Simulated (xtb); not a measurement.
**HBr (hydrogen bromide): a first try and a second**

Wanted: the energy of HBr (hydrogen bromide), GFN2-xTB.

The results are computed with xtb 6.7.1 later snapshot.

## (1) Starting point

HBr has 2 atoms, charge 0, and is taken as a singlet. SMILES: `Br`. Geometry: relaxed at PBE0-D4/def2-TZVP.

Bond lengths: Br1–H2 1.420 Å.

## (2) Try one

Contents of input.xyz:

```xyz
2
start
Br    -0.60322000     0.21796000    -0.30505000
H      0.60322000    -0.21796000     0.30505000
```

Run with:

```
xtb input.xyz --gfn 2 --scc --iterations 5 > out.txt 2> xtb.err
```

Log:

```text
* xtb version 6.7.1
   ID    Z sym.   atoms
    1   35 Br     1
    2    1 H      2

           -------------------------------------------------
          |                Calculation Setup                |
           -------------------------------------------------

          program call               : xtb input.xyz --gfn 2 --scc --iterations 5
          coordinate file            : input.xyz
          omp threads                :                     1

           -------------------------------------------------
          |                 G F N 2 - x T B                 |
           -------------------------------------------------

[... 2 lines left out ...]
        zeta-weighting                 0.500000
[... 34 lines left out ...]
          :  -> SCF convergence          0.1000000E-05 Eh   :
          :  -> wf. convergence          0.1000000E-03 e    :
[... 12 lines left out ...]
   *** convergence criteria cannot be satisfied within 5 iterations ***
[... 12 lines left out ...]
 SCC (total)                   0 d,  0 h,  0 min,  0.001 sec
 SCC setup                      ...        0 min,  0.000 sec (  5.950%)
 Dispersion                     ...        0 min,  0.000 sec (  1.762%)
 classical contributions        ...        0 min,  0.000 sec (  0.495%)
 integral evaluation            ...        0 min,  0.000 sec ( 16.372%)
 iterations                     ...        0 min,  0.000 sec ( 55.013%)
 molecular gradient             ...        0 min,  0.000 sec (  9.780%)
 printout                       ...        0 min,  0.000 sec (  9.374%)

########################################################################
[ERROR] Program stopped due to fatal error
-3- Single point calculation terminated
-2- xtb_calculator_singlepoint: Electronic structure method terminated
-1- scf: Self consistent charge iterator did not converge
########################################################################
```

Standard error:

```text
ERROR STOP
Error termination. Backtrace:
abnormal termination of xtb
```

Wall time 0.026 s (1 thread of Arm Neoverse V1, shared host).

## (3) What went wrong

The iterations ended before the threshold was met.

The log says `1- scf: Self consistent charge iterator did not converge`. These settings are changed for another try.

## (4) Second attempt

Contents of xtb.inp:

```
$scc
   maxiterations=20
$end
```

Contents of mol.xyz:

```xyz
2

Br    -0.60322000     0.21796000    -0.30505000
H      0.60322000    -0.21796000     0.30505000
```

Run with:

```
xtb mol.xyz -I xtb.inp --sp --gfn 2 > out.txt 2> xtb.err
```

Log:

```text
* xtb version 6.7.1
[...]
          :  # basis functions                  11          :
[...]
          :  # electrons                         8          :
[...]
          :  Hamiltonian                  GFN2-xTB          :
[...]
          :  net charge                          0          :
          :  unpaired electrons                  0          :
[...]
   *** convergence criteria satisfied after 9 iterations ***
[...]
         ::                     SUMMARY                     ::
         :::::::::::::::::::::::::::::::::::::::::::::::::::::
         :: total energy              -4.588591457768 Eh    ::
         :: gradient norm              0.009786759182 Eh/a0 ::
         :: HOMO-LUMO gap              6.899551496938 eV    ::
         ::.................................................::
         :: SCC energy                -4.596457890750 Eh    ::
         :: -> isotropic ES            0.009238191645 Eh    ::
         :: -> anisotropic ES          0.001945257442 Eh    ::
         :: -> anisotropic XC          0.001351783946 Eh    ::
         :: -> dispersion             -0.000132332119 Eh    ::
         :: repulsion energy           0.007866432982 Eh    ::
         :: add. restraining           0.000000000000 Eh    ::
         :: total charge              -0.000000000000 e     ::
         :::::::::::::::::::::::::::::::::::::::::::::::::::::
[...]
         4        2.0000           -0.4275859             -11.6352 (HOMO)
         5                         -0.1740320              -4.7357 (LUMO)
[...]
     #   Z          covCN         q      C6AA      α(0)
     1  35          0.871    -0.265   192.296    22.358
     2   1          0.871     0.265     0.828     1.425
[...]
     #   Z sym  total        # sym  WBO       # sym  WBO       # sym  WBO
 ---------------------------------------------------------------------------
     1  35      0.930 --     2      0.930
     2   1      0.930 --     1      0.930
 ---------------------------------------------------------------------------
[...]
molecular dipole:
                 x           y           z       tot (Debye)
 q only:        0.603      -0.218       0.305
   full:        0.835      -0.302       0.422       2.499
molecular quadrupole (traceless):
[...]
          | TOTAL ENERGY               -4.588591457768 Eh   |
          | GRADIENT NORM               0.009786759182 Eh/α |
          | HOMO-LUMO GAP               6.899551496938 eV   |
           -------------------------------------------------
[...]
```

Standard error:

```text
normal termination of xtb
```

Run time: 0.022 s. Hardware: 1 thread of Arm Neoverse V1, shared host.

## (5) Outcome

Level: GFN2-xTB.

| quantity | value |
| --- | --- |
| total energy | -4.58859 Eh |
| dipole moment | 2.50 D |
| HOMO energy | -11.64 eV |
| LUMO energy | -4.74 eV |
| HOMO–LUMO gap | 6.90 eV |
| dispersion energy | -0.35 kJ/mol |
| mean polarisability (D4 model) | 23.8 bohr³ |
